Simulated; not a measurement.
# Sr3CaF8: the cell at several levels of theory, part 3 of 3

The system is Sr3CaF8 (fluorite host), a generated structure that needn't be the ground state.

Plane waves. Earlier steps stand in the parts before.

### 4 Relaxation with PBEsol

The cell of step 2 is the starting point.

The input, input.yaml:

```yaml
crystal:
  lattice:
    - [4.0763828723, -5.7774167279, 0.0]
    - [4.0763828723, 5.7774167279, 0.0]
    - [0.0, 0.0, 4.0858557554]
  atoms:
    - { symbol: Ca, position: [0.0, 0.0, 0.0] }
    - { symbol: F, position: [0.3743574637, 0.6256425363, 0.5] }
    - { symbol: F, position: [0.118802655, 0.881197345, 0.5] }
    - { symbol: Sr, position: [0.5, 0.0, 0.5] }
    - { symbol: F, position: [0.8805424883, 0.6363659508, 0.0] }
    - { symbol: F, position: [0.6363659508, 0.8805424883, 0.0] }
    - { symbol: Sr, position: [0.0, 0.5, 0.5] }
    - { symbol: F, position: [0.3636340492, 0.1194575117, 0.0] }
    - { symbol: F, position: [0.1194575117, 0.3636340492, 0.0] }
    - { symbol: Sr, position: [0.5, 0.5, 0.0] }
    - { symbol: F, position: [0.881197345, 0.118802655, 0.5] }
    - { symbol: F, position: [0.6256425363, 0.3743574637, 0.5] }
kpoints:
  mp_grid: { grid: [4, 4, 6] }
hamiltonian:
  xc: pbesol
scf:
  occupations: { method: fermi_dirac, width: 0.02 }
relax:
  f_tol: 0.005
  cell: {}
```

Standard output:

```text
Engine: dft, x86_64-unknown-linux-gnu
Pseudopotentials: kind: paw
Pseudopotential: Ca, paw, valence charge 10, recommended cutoff 420 eV (normal), Ca.paw
Pseudopotential: F, paw, valence charge 7, recommended cutoff 420 eV (normal), F.paw
Pseudopotential: Sr, paw, valence charge 10, recommended cutoff 420 eV (normal), Sr.paw
Functional definition: PBEsol
  exchange = pbesol_x
  correlation = pbesol_c
Crystal: 12 atoms, lattice volume = 192.452 Å³
Basis set: ecut = 420 eV, 3803 PW (Γ), exchange–correlation on 96×96×60 points (8 copies of the dense FFT grid, shifted against one another)
Bands: 60, of which v1, the nominal top of the filled ones, is band 48 counted from 1 (47 counted from 0)
Symmetry: 8 space group operations
Space group: Cmmm (ITA 65), of the structure as read, at distance tolerance 5.8e-5 Å
k-points: 28 of 96
Non-local potential: Ca, projectors of the file, l = 0: 3, l = 1: 2, l = 2: 2
Non-local potential: F, projectors of the file, l = 0: 2, l = 1: 2, l = 2: 1
Non-local potential: Sr, projectors of the file, l = 0: 3, l = 1: 2, l = 2: 2
PAW form: soft (Blöchl's): semilocal exchange-correlation on the pseudo side does not see the compensation charge
PAW frozen core: Ca, regenerated for the run's functional, and the local potential with it (the file was generated under x = pbe(κ = 0.804, μ = 0.2195149727645171), c = pbe(β = 0.06672455060314922))
PAW frozen core: F, regenerated for the run's functional, and the local potential with it (the file was generated under x = pbe(κ = 0.804, μ = 0.2195149727645171), c = pbe(β = 0.06672455060314922))
PAW frozen core: Sr, regenerated for the run's functional, and the local potential with it (the file was generated under x = pbe(κ = 0.804, μ = 0.2195149727645171), c = pbe(β = 0.06672455060314922))
PAW one-centre angular grid: Ca, 110 points (default); XC on 64 Gauss nodes
PAW one-centre angular grid: F, 110 points (default); XC on 64 Gauss nodes
PAW one-centre angular grid: Sr, 110 points (default); XC on 64 Gauss nodes
Initial density: superposition of atomic densities (neutral atoms: chi_scale 0, normalization atom), corrected by the library's trained network
Initial wavefunctions: pseudopotential atomic-orbital guess
Functional: x = pbesol(κ = 0.804, μ = 0.12345679012345678), c = pbesol(β = 0.046)
SCF iter   1: F=—  HF=-18698.823727 eV  |F-HF|=—  |Δ(HF+E_count)|=         —  Δρ=1.31e-2  dr2=2.08e-1  ethr=1.77e-3  ⟨swp⟩=11.9  Hψ=9728  notcnv=0
preconditioner: auto → Resta (q_TF=auto, 2.430 Å⁻¹)  ε∞=3.2  [insulator: Δε(μ)=6.364 eV  Ē_g=16.895 eV  σ=0.020 eV  W_gap=1.00  n_scr=48 (ndim 8)  ℏωp=25.1 eV  f_vac=0.128  D(μ)=0.00/eV (n_scr^D=0)  ε∞_Penn≈3.2]
SCF iter   2: F=—  HF=-18698.769630 eV  |F-HF|=—  |Δ(HF+E_count)|=   5.41e-2  Δρ=2.53e-3  dr2=4.55e-3  ethr=2.16e-4  ⟨swp⟩=2.8  Hψ=3383  notcnv=0  defer=224
SCF iter   3: F=—  HF=-18698.768938 eV  |F-HF|=—  |Δ(HF+E_count)|=   6.91e-4  Δρ=8.00e-4  dr2=8.14e-4  ethr=4.74e-6  ⟨swp⟩=2.2  Hψ=2753  notcnv=0  defer=224
SCF iter   4: F=—  HF=-18698.769063 eV  |F-HF|=—  |Δ(HF+E_count)|=   1.24e-4  Δρ=2.11e-4  dr2=4.59e-5  ethr=8.48e-7  ⟨swp⟩=2.0  Hψ=2912  notcnv=0  defer=224
SCF iter   5: F=—  HF=-18698.770093 eV  |F-HF|=—  |Δ(HF+E_count)|=   1.03e-3  Δρ=7.48e-5  dr2=7.38e-6  ethr=4.78e-8  ⟨swp⟩=2.0  Hψ=2917  notcnv=0  defer=223
SCF iter   6: F=—  HF=-18698.770096 eV  |F-HF|=—  |Δ(HF+E_count)|=   3.40e-6  Δρ=1.74e-5  dr2=7.95e-7  ethr=7.69e-9  ⟨swp⟩=2.0  Hψ=2688  notcnv=0  defer=223
SCF iter   7: F=-18698.770098 eV  HF=-18698.770098 eV  |F-HF|=2.05e-7  |Δ(HF+E_count)|=   1.38e-6  Δρ=4.30e-6  dr2=6.88e-8  ethr=1.04e-10  ⟨swp⟩=5.0  Hψ=6668  notcnv=0
SCF 1 converged in 7 iterations: F = -18698.770098 eV  dr2 = 6.88e-8
relax step   1: F+E_penalty+E_count = -18698.77009797 eV  Δ(F+E_penalty+E_count) = +0.000e0 eV  max|allowed force component| = 1.266e-2 eV/Å  Δτ_max = 0.0000 Å  P = -3.416 GPa  Ω = 192.452 Å³  (7 SCF iters, dr2 threshold 1.00e-7 eV, accepted)
Crystal: 12 atoms, lattice volume = 179.619 Å³
Basis set: ecut = 420 eV, 3503 PW (Γ), exchange–correlation on 96×96×60 points (8 copies of the dense FFT grid, shifted against one another)
Initial density: handed on by an earlier stage of this run
Initial wavefunctions: those handed on with the density
iter 1 solved again at ethr=7.19e-5 eV; its pass at ethr=3.10e-3 eV (dr2=6.91e-2 eV) is discarded
SCF iter   1: F=—  HF=-18698.901408 eV  |F-HF|=—  |Δ(HF+E_count)|=         —  Δρ=5.18e-3  dr2=6.80e-2  ethr=7.19e-5  ⟨swp⟩=3.6  Hψ=7980  notcnv=0
preconditioner: auto → Resta (q_TF=auto, 2.458 Å⁻¹)  ε∞=3.3  [insulator: Δε(μ)=6.792 eV  Ē_g=17.200 eV  σ=0.020 eV  W_gap=1.00  n_scr=48 (ndim 8)  ℏωp=26.0 eV  f_vac=0.104  D(μ)=0.00/eV (n_scr^D=0)  ε∞_Penn≈3.3]
SCF iter   2: F=—  HF=-18698.883521 eV  |F-HF|=—  |Δ(HF+E_count)|=   1.79e-2  Δρ=3.09e-3  dr2=1.63e-2  ethr=7.08e-5  ⟨swp⟩=3.4  Hψ=2988  notcnv=0
SCF iter   3: F=—  HF=-18698.880669 eV  |F-HF|=—  |Δ(HF+E_count)|=   2.85e-3  Δρ=1.24e-3  dr2=4.22e-3  ethr=1.70e-5  ⟨swp⟩=3.5  Hψ=3291  notcnv=0
SCF iter   4: F=—  HF=-18698.881199 eV  |F-HF|=—  |Δ(HF+E_count)|=   5.30e-4  Δρ=4.01e-4  dr2=3.41e-4  ethr=4.40e-6  ⟨swp⟩=2.4  Hψ=2950  notcnv=0
SCF iter   5: F=—  HF=-18698.882485 eV  |F-HF|=—  |Δ(HF+E_count)|=   1.29e-3  Δρ=1.40e-4  dr2=3.35e-5  ethr=3.55e-7  ⟨swp⟩=2.3  Hψ=2757  notcnv=0  defer=21
SCF iter   6: F=—  HF=-18698.882551 eV  |F-HF|=—  |Δ(HF+E_count)|=   6.59e-5  Δρ=1.34e-4  dr2=1.89e-5  ethr=3.49e-8  ⟨swp⟩=2.0  Hψ=2744  notcnv=0  defer=21
SCF iter   7: F=-18698.882559 eV  HF=-18698.882558 eV  |F-HF|=1.49e-6  |Δ(HF+E_count)|=   6.32e-6  Δρ=1.76e-5  dr2=3.94e-7  ethr=1.25e-9  ⟨swp⟩=4.0  Hψ=7580  notcnv=0
SCF 2 converged in 7 iterations: F = -18698.882559 eV  dr2 = 3.94e-7
relax step   2: F+E_penalty+E_count = -18698.88255901 eV  Δ(F+E_penalty+E_count) = -1.125e-1 eV  max|allowed force component| = 1.539e-1 eV/Å  Δτ_max = 0.0160 Å  P = +1.880 GPa  Ω = 179.619 Å³  energy of the carried Pulay correction = +4.456e-2 eV  (7 SCF iters, dr2 threshold 1.20e-6 eV, accepted)
Crystal: 12 atoms, lattice volume = 183.798 Å³
Basis set: ecut = 420 eV, 3599 PW (Γ), exchange–correlation on 96×96×60 points (8 copies of the dense FFT grid, shifted against one another)
iter 1 solved again at ethr=1.13e-5 eV; its pass at ethr=3.10e-3 eV (dr2=1.08e-2 eV) is discarded
SCF iter   1: F=—  HF=-18698.899131 eV  |F-HF|=—  |Δ(HF+E_count)|=         —  Δρ=2.75e-3  dr2=1.09e-2  ethr=1.13e-5  ⟨swp⟩=3.5  Hψ=7705  notcnv=0
preconditioner: auto → Resta (q_TF=auto, 2.448 Å⁻¹)  ε∞=3.2  [insulator: Δε(μ)=6.865 eV  Ē_g=17.260 eV  σ=0.020 eV  W_gap=1.00  n_scr=48 (ndim 8)  ℏωp=25.7 eV  f_vac=0.120  D(μ)=0.00/eV (n_scr^D=0)  ε∞_Penn≈3.2]
SCF iter   2: F=—  HF=-18698.896292 eV  |F-HF|=—  |Δ(HF+E_count)|=   2.84e-3  Δρ=1.48e-3  dr2=2.72e-3  ethr=1.13e-5  ⟨swp⟩=2.5  Hψ=2675  notcnv=0
SCF iter   3: F=—  HF=-18698.895919 eV  |F-HF|=—  |Δ(HF+E_count)|=   3.73e-4  Δρ=5.77e-4  dr2=6.01e-4  ethr=2.83e-6  ⟨swp⟩=2.1  Hψ=2829  notcnv=0
SCF iter   4: F=—  HF=-18698.896847 eV  |F-HF|=—  |Δ(HF+E_count)|=   9.28e-4  Δρ=1.86e-4  dr2=7.32e-5  ethr=6.26e-7  ⟨swp⟩=2.0  Hψ=2606  notcnv=0
SCF iter   5: F=—  HF=-18698.896929 eV  |F-HF|=—  |Δ(HF+E_count)|=   8.17e-5  Δρ=4.74e-5  dr2=4.65e-6  ethr=7.62e-8  ⟨swp⟩=2.0  Hψ=2407  notcnv=0
SCF iter   6: F=—  HF=-18698.896941 eV  |F-HF|=—  |Δ(HF+E_count)|=   1.18e-5  Δρ=5.35e-5  dr2=3.08e-6  ethr=1.25e-9  ⟨swp⟩=5.0  Hψ=6460  notcnv=0
SCF iter   7: F=-18698.896942 eV  HF=-18698.896941 eV  |F-HF|=2.47e-7  |Δ(HF+E_count)|=   5.36e-7  Δρ=7.46e-6  dr2=8.48e-8  ethr=1.25e-9  ⟨swp⟩=3.0  Hψ=6720  notcnv=0
SCF 3 converged in 7 iterations: F = -18698.896942 eV  dr2 = 8.48e-8
relax step   3: F+E_penalty+E_count = -18698.89694155 eV  Δ(F+E_penalty+E_count) = -1.438e-2 eV  max|allowed force component| = 4.032e-2 eV/Å  Δτ_max = 0.0220 Å  P = -0.089 GPa  Ω = 183.798 Å³  energy of the carried Pulay correction = +2.971e-2 eV  (7 SCF iters, dr2 threshold 1.20e-6 eV, accepted)
[... 10 lines left out ...]
relax step   4: F+E_penalty+E_count = -18698.89773772 eV  Δ(F+E_penalty+E_count) = -7.962e-4 eV  max|allowed force component| = 8.333e-3 eV/Å  Δτ_max = 0.0058 Å  P = -0.037 GPa  Ω = 183.708 Å³  energy of the carried Pulay correction = +3.003e-2 eV  (6 SCF iters, dr2 threshold 1.02e-7 eV, accepted)
[... 10 lines left out ...]
relax step   5: F+E_penalty+E_count = -18698.89808660 eV  Δ(F+E_penalty+E_count) = -3.489e-4 eV  max|allowed force component| = 1.897e-4 eV/Å  Δτ_max = 0.0011 Å  P = -0.001 GPa  Ω = 183.620 Å³  energy of the carried Pulay correction = +3.034e-2 eV  (6 SCF iters, dr2 threshold 4.34e-9 eV, accepted)
[... 12 lines left out ...]
relax step   6: F+E_penalty+E_count = -18698.87573429 eV  Δ(F+E_penalty+E_count) = +2.235e-2 eV  max|allowed force component| = 2.243e-4 eV/Å  Δτ_max = 0.0000 Å  P = -0.277 GPa  Ω = 183.620 Å³  stress off target by 2.78e-1 GPa  SCF on the basis re-selected at this cell (its energy is not comparable with the rows above)  (7 SCF iters)
[... 11 lines left out ...]
relax step   7: F+E_penalty+E_count = -18698.87846490 eV  Δ(F+E_penalty+E_count) = -2.731e-3 eV  max|allowed force component| = 5.651e-5 eV/Å  Δτ_max = 0.0002 Å  P = -0.004 GPa  Ω = 182.991 Å³  energy of the carried Pulay correction = +2.176e-3 eV  (5 SCF iters, dr2 threshold 1.93e-7 eV, accepted)
iter 1 solved again at ethr=6.44e-7 eV; its pass at ethr=3.10e-3 eV (dr2=6.18e-4 eV) is discarded
SCF iter   1: F=—  HF=-18698.875014 eV  |F-HF|=—  |Δ(HF+E_count)|=         —  Δρ=4.38e-5  dr2=6.07e-7  ethr=6.44e-7  ⟨swp⟩=4.0  Hψ=14499  notcnv=0
eigensolver tolerance schedule: the retry pair's looser diagonalisation over-reported the residual by 1017.29 of it (diagonalisation noise at 0.27 of the residual, at the tolerance the schedule requests for it); recorded, not acted on — ethr = c·dr2/N_el stays at c = 1.0e-1
preconditioner: auto → Resta (q_TF=auto, 2.450 Å⁻¹)  ε∞=3.2  [insulator: Δε(μ)=6.824 eV  Ē_g=17.244 eV  σ=0.020 eV  W_gap=1.00  n_scr=48 (ndim 8)  ℏωp=25.8 eV  f_vac=0.116  D(μ)=0.00/eV (n_scr^D=0)  ε∞_Penn≈3.2]
SCF iter   2: F=—  HF=-18698.875937 eV  |F-HF|=—  |Δ(HF+E_count)|=   9.23e-4  Δρ=1.90e-5  dr2=2.02e-7  ethr=6.33e-10  ⟨swp⟩=3.8  Hψ=4495  notcnv=0
SCF iter   3: F=—  HF=-18698.875937 eV  |F-HF|=—  |Δ(HF+E_count)|=   1.24e-7  Δρ=9.44e-6  dr2=3.93e-8  ethr=2.10e-10  ⟨swp⟩=2.0  Hψ=2352  notcnv=0
SCF iter   4: F=—  HF=-18698.875937 eV  |F-HF|=—  |Δ(HF+E_count)|=   7.54e-8  Δρ=1.67e-6  dr2=3.99e-9  ethr=4.10e-11  ⟨swp⟩=2.0  Hψ=2376  notcnv=0
SCF iter   5: F=—  HF=-18698.875937 eV  |F-HF|=—  |Δ(HF+E_count)|=   5.38e-9  Δρ=7.61e-7  dr2=1.14e-9  ethr=4.16e-12  ⟨swp⟩=2.0  Hψ=2767  notcnv=0
SCF iter   6: F=—  HF=-18698.875937 eV  |F-HF|=—  |Δ(HF+E_count)|=   3.51e-9  Δρ=5.43e-7  dr2=3.84e-10  ethr=1.19e-12  ⟨swp⟩=2.0  Hψ=2866  notcnv=0
SCF iter   7: F=-18698.875937 eV  HF=-18698.875937 eV  |F-HF|=1.82e-11  |Δ(HF+E_count)|=  6.48e-10  Δρ=1.20e-7  dr2=1.49e-11  ethr=1.00e-12  ⟨swp⟩=4.8  Hψ=7023  notcnv=0
SCF 8 converged in 7 iterations: F = -18698.875937 eV  dr2 = 1.49e-11
relax step   8: F+E_penalty+E_count = -18698.87593741 eV  Δ(F+E_penalty+E_count) = +2.527e-3 eV  max|allowed force component| = 6.039e-5 eV/Å  Δτ_max = 0.0000 Å  P = -0.020 GPa  Ω = 182.991 Å³  stress off target by 2.15e-2 GPa  SCF on the basis re-selected at this cell (its energy is not comparable with the rows above)  (7 SCF iters)
basis re-selected at this cell: Δ(F+E_penalty+E_count) = +2.527e-3 eV, ΔP = -0.016 GPa vs the last step (what re-selecting the basis moved, of the pressure what is left beyond the Pulay correction that the steps carried, after the strain that the cell walked since its last selection, with what the two solves' SCF thresholds leave and, on support functions, any second-order correction that the steps lacked; it is no measure of the basis error at this ecutwfc). This SCF's stress stands 2.15e-2 GPa from its target on what of the cell is left free (relax.cell.stress_tol is 5.00e-2 GPa) and its largest allowed force component is 6.04e-5 eV/Å (relax.f_tol is 5.00e-3 eV/Å): within both
SCF converged after 7 iterations
Free energy (F): -18698.875937 eV
Harris-Foulkes:  -18698.875937 eV  (|F-HF|=1.82e-11)
Internal energy: -18698.875937 eV  (E = F + TS)
E sigma→0 (E₀):  -18698.875937 eV
Fermi energy:    6.783486 eV
--- Per-component energies (eV) ---
  E_band       = -606.101557
  E_kinetic    = 2672.792543
  E_local      = -7152.157118  (includes V_loc(G=0)·N_el)
  E_nonlocal   = 1265.590666
  E_hartree    = 2400.118673
  E_xc         = -1287.265197
  E_vxc        = -1475.853903  (∫ρ·V_xc dr)
  E_paw        = -10319.722835  (= ΣΔE_a)
  E_vpaw       = -716.727229  (= ΣTr[D̂ρ^β])
  E_aug_tail   = 0.016336  (compensation charges beyond the density's cutoff)
  E_ewald      = -6279.110383
  E_core_change = 0.861378  (= ΣΔE_core)
  E_smearing   = -0.000000  (= −TS)
  E_closure    = 0.000000  (closes the sum)
  Σ components = -18698.875937   (vs F -18698.875937, Δ=0.00e0)
--- Forces (eV/Å), atoms counted from 1 ---
  atom   1  Ca     0.00000000     0.00000000     0.00000000
  atom   2  F      0.00000000    -0.00004115     0.00000000
  atom   3  F      0.00000000    -0.00006039     0.00000000
  atom   4  Sr     0.00000000     0.00000000     0.00000000
  atom   5  F     -0.00000936     0.00002907    -0.00000000
  atom   6  F     -0.00000936    -0.00002907    -0.00000000
  atom   7  Sr     0.00000000    -0.00000000     0.00000000
  atom   8  F      0.00000936     0.00002907     0.00000000
  atom   9  F      0.00000936    -0.00002907     0.00000000
  atom  10  Sr    -0.00000000     0.00000000     0.00000000
  atom  11  F      0.00000000     0.00006039     0.00000000
  atom  12  F     -0.00000000     0.00004115     0.00000000
  max |Σ_I F_I| component: 1.73e-18 eV/Å
--- Stress (GPa, compression-positive) ---
       -0.021456      -0.000000      -0.000000
       -0.000000      -0.019312      -0.000000
       -0.000000      -0.000000      -0.019478
  P = ⅓ Tr σ = -0.0201 GPa (-0.201 kbar)
--- Band table (eV; the first three rows and the last of 28) ---
  k-point 0: bands = ["-32.5046", "-26.6947", "-26.5637", "-26.5488", "-16.4808", "-16.3027", "-16.2615", "-16.2237", "-16.0708", "-15.9450", "-15.7409", "-15.5792", "-13.5834", "-13.4196", "-13.3505", "-8.8407", "-8.7801", "-8.6866", "-8.6455", "-8.6430", "-8.6212", "-8.4849", "-8.4735", "-8.2746", "0.9541", "1.3208", "1.3264", "1.3287", "1.8750", "1.8960", "1.9105", "1.9648", "2.1110", "2.1262", "2.1586", "2.2819", "2.2952", "2.3884", "2.5785", "2.6597", "2.6936", "2.7867", "2.9820", "3.0041", "3.1426", "3.1671", "3.1731", "3.3566", "10.1807", "11.3870", "12.6558", "12.6760", "13.0941", "13.1476", "13.3662", "13.3848", "13.4116", "13.5106", "13.6079", "13.6101"]
  k-point 1: bands = ["-32.5029", "-26.6849", "-26.5600", "-26.5423", "-16.4414", "-16.2989", "-16.2889", "-16.1897", "-16.1097", "-15.9860", "-15.8333", "-15.6056", "-13.4871", "-13.4167", "-13.3919", "-8.7872", "-8.7597", "-8.7201", "-8.6700", "-8.6069", "-8.5964", "-8.5260", "-8.4830", "-8.3400", "1.0918", "1.3896", "1.4099", "1.5066", "1.7963", "1.8065", "1.8151", "1.9631", "2.0045", "2.0824", "2.1480", "2.1587", "2.4745", "2.5783", "2.6283", "2.6744", "2.6976", "2.7729", "3.0126", "3.0512", "3.0559", "3.0976", "3.1519", "3.3320", "10.6416", "11.5283", "12.3349", "12.3762", "12.7558", "13.0051", "13.1792", "13.2392", "13.4950", "13.7596", "13.7861", "13.7920"]
  k-point 2: bands = ["-32.4994", "-26.6648", "-26.5531", "-26.5292", "-16.3743", "-16.3610", "-16.2609", "-16.1772", "-16.0975", "-16.0668", "-16.0076", "-15.6829", "-13.4752", "-13.4109", "-13.3120", "-8.7947", "-8.7523", "-8.7082", "-8.6757", "-8.5888", "-8.5532", "-8.5302", "-8.4879", "-8.4727", "1.3936", "1.4240", "1.5157", "1.6027", "1.6471", "1.7817", "1.7867", "1.8912", "1.9929", "2.2272", "2.2509", "2.3694", "2.3794", "2.4791", "2.5604", "2.5699", "2.6857", "2.7890", "3.0086", "3.1061", "3.1122", "3.1469", "3.1691", "3.3001", "11.5629", "11.7695", "11.8945", "11.9198", "12.8965", "12.9467", "13.3724", "13.3755", "13.4075", "13.7005", "13.7198", "14.1175"]
  k-point 27: bands = ["-32.4977", "-26.6543", "-26.5498", "-26.5228", "-16.5366", "-16.4188", "-16.2163", "-16.1889", "-16.1726", "-16.0018", "-15.9031", "-15.6541", "-13.5297", "-13.4339", "-13.2527", "-8.8386", "-8.8261", "-8.8021", "-8.7936", "-8.6386", "-8.5400", "-8.5098", "-8.3544", "-8.2889", "0.9176", "0.9906", "1.8250", "1.8620", "1.9032", "1.9153", "2.0055", "2.1031", "2.1130", "2.1453", "2.2523", "2.2602", "2.3071", "2.3681", "2.6605", "2.7224", "2.7294", "2.7709", "2.9252", "2.9558", "3.0209", "3.0428", "3.3029", "3.3499", "11.2066", "11.5077", "12.7586", "12.9092", "12.9369", "13.0646", "13.3916", "13.4041", "13.5307", "13.5896", "13.6058", "13.7050"]
--- Relaxed structure (6 steps of the walk, 6 accepted, 2 SCFs on fresh bases) ---
  F+E_penalty+E_count = -18698.87593741 eV   max|allowed force component| = 6.039e-5 eV/Å   (the final SCF, on the basis selected at the relaxed cell)
  cell:  # Å, volume = 182.9909 Å³
    - [4.00873724815998, -5.68205160410819, 9.277057293236874e-34]
    - [4.00873724815998, 5.68205160410819, 1.264971033521754e-33]
    - [1.0988861021964077e-33, 1.192589568275171e-34, 4.0168595939593414]
  atoms:
    - { symbol: Ca, position: [1.0549676589744068e-19, 1.0728053328177416e-19, 1.8546030753437107e-68] }
    - { symbol: F, position: [0.3743998442559143, 0.6256001557440857, 0.5] }
    - { symbol: F, position: [0.11863102786839824, 0.8813689721316018, 0.5] }
    - { symbol: Sr, position: [0.5, -7.377786751235834e-35, 0.5] }
    - { symbol: F, position: [0.8805175393103932, 0.6365244955216449, 0.0] }
    - { symbol: F, position: [0.6365244955216449, 0.8805175393103932, 8.552847072295026e-50] }
    - { symbol: Sr, position: [-6.328351044410403e-35, 0.5, 0.5] }
    - { symbol: F, position: [0.36347550447835486, 0.11948246068960655, 0.0] }
    - { symbol: F, position: [0.11948246068960655, 0.36347550447835486, 2.1382117680737565e-50] }
    - { symbol: Sr, position: [0.5, 0.5, 0.0] }
    - { symbol: F, position: [0.8813689721316018, 0.11863102786839824, 0.5] }
    - { symbol: F, position: [0.6256001557440857, 0.3743998442559143, 0.5] }
```

Wall time 15 s (1 × NVIDIA H100 80GB HBM3 with 2 threads of AMD EPYC 7R13 (Zen 3), shared host); peak host memory 1.3 GiB.

The path of the relaxation:

| step | energy change (meV/atom) | largest force (eV/Å) | pressure (GPa) | volume (Å³/atom) |
| --- | --- | --- | --- | --- |
| 1 | 0.0 | 0.0127 | -3.42 | 16.038 |
| 2 | -9.4 | 0.1539 | 1.88 | 14.968 |
| 3 | -10.6 | 0.0403 | -0.09 | 15.317 |
| 4 | -10.6 | 0.0083 | -0.04 | 15.309 |
| 5 | -10.7 | 0.0002 | 0.00 | 15.302 |
| 6 | -8.8 | 0.0002 | -0.28 | 15.302 |
| 7 | -9.0 | 0.0001 | 0.00 | 15.249 |
| 8 | -8.8 | 0.0001 | -0.02 | 15.249 |

Steps 6, 8 solve the same cell on a plane-wave basis chosen anew, so the energy can jump there without a move.

The table lists every geometry solved, with passes on a fresh basis, whose energies don't compare exactly with the rows above.

|  | before | after | change |
| --- | --- | --- | --- |
| a (Å) | 8.153 | 8.017 | -1.66 % |
| b (Å) | 11.555 | 11.364 | -1.65 % |
| c (Å) | 4.086 | 4.017 | -1.69 % |
| volume (Å³/atom) | 16.038 | 15.249 | -4.92 % |
| shortest distance (Å) | 2.422 | 2.381 | -1.70 % |
| space group | Cmmm | Cmmm | same |

### 5 The cells side by side

What follows sums up all 3 parts.

| level | a (Å) | b (Å) | c (Å) | volume (Å³/atom) | space group | SCF geometries |
| --- | --- | --- | --- | --- | --- | --- |
| PBE | 8.153 | 11.555 | 4.086 | 16.038 | Cmmm | 7 |
| r2SCAN | 8.057 | 11.422 | 4.036 | 15.476 | Cmmm | 6 |
| PBEsol | 8.017 | 11.364 | 4.017 | 15.249 | Cmmm | 8 |

In words: From the start to the first minimum the volume moved by +2.3 %. The volume runs from PBEsol (least) to PBE (most), a spread of 5.2 %, or 1.7 % in length if all axes shared it alike.
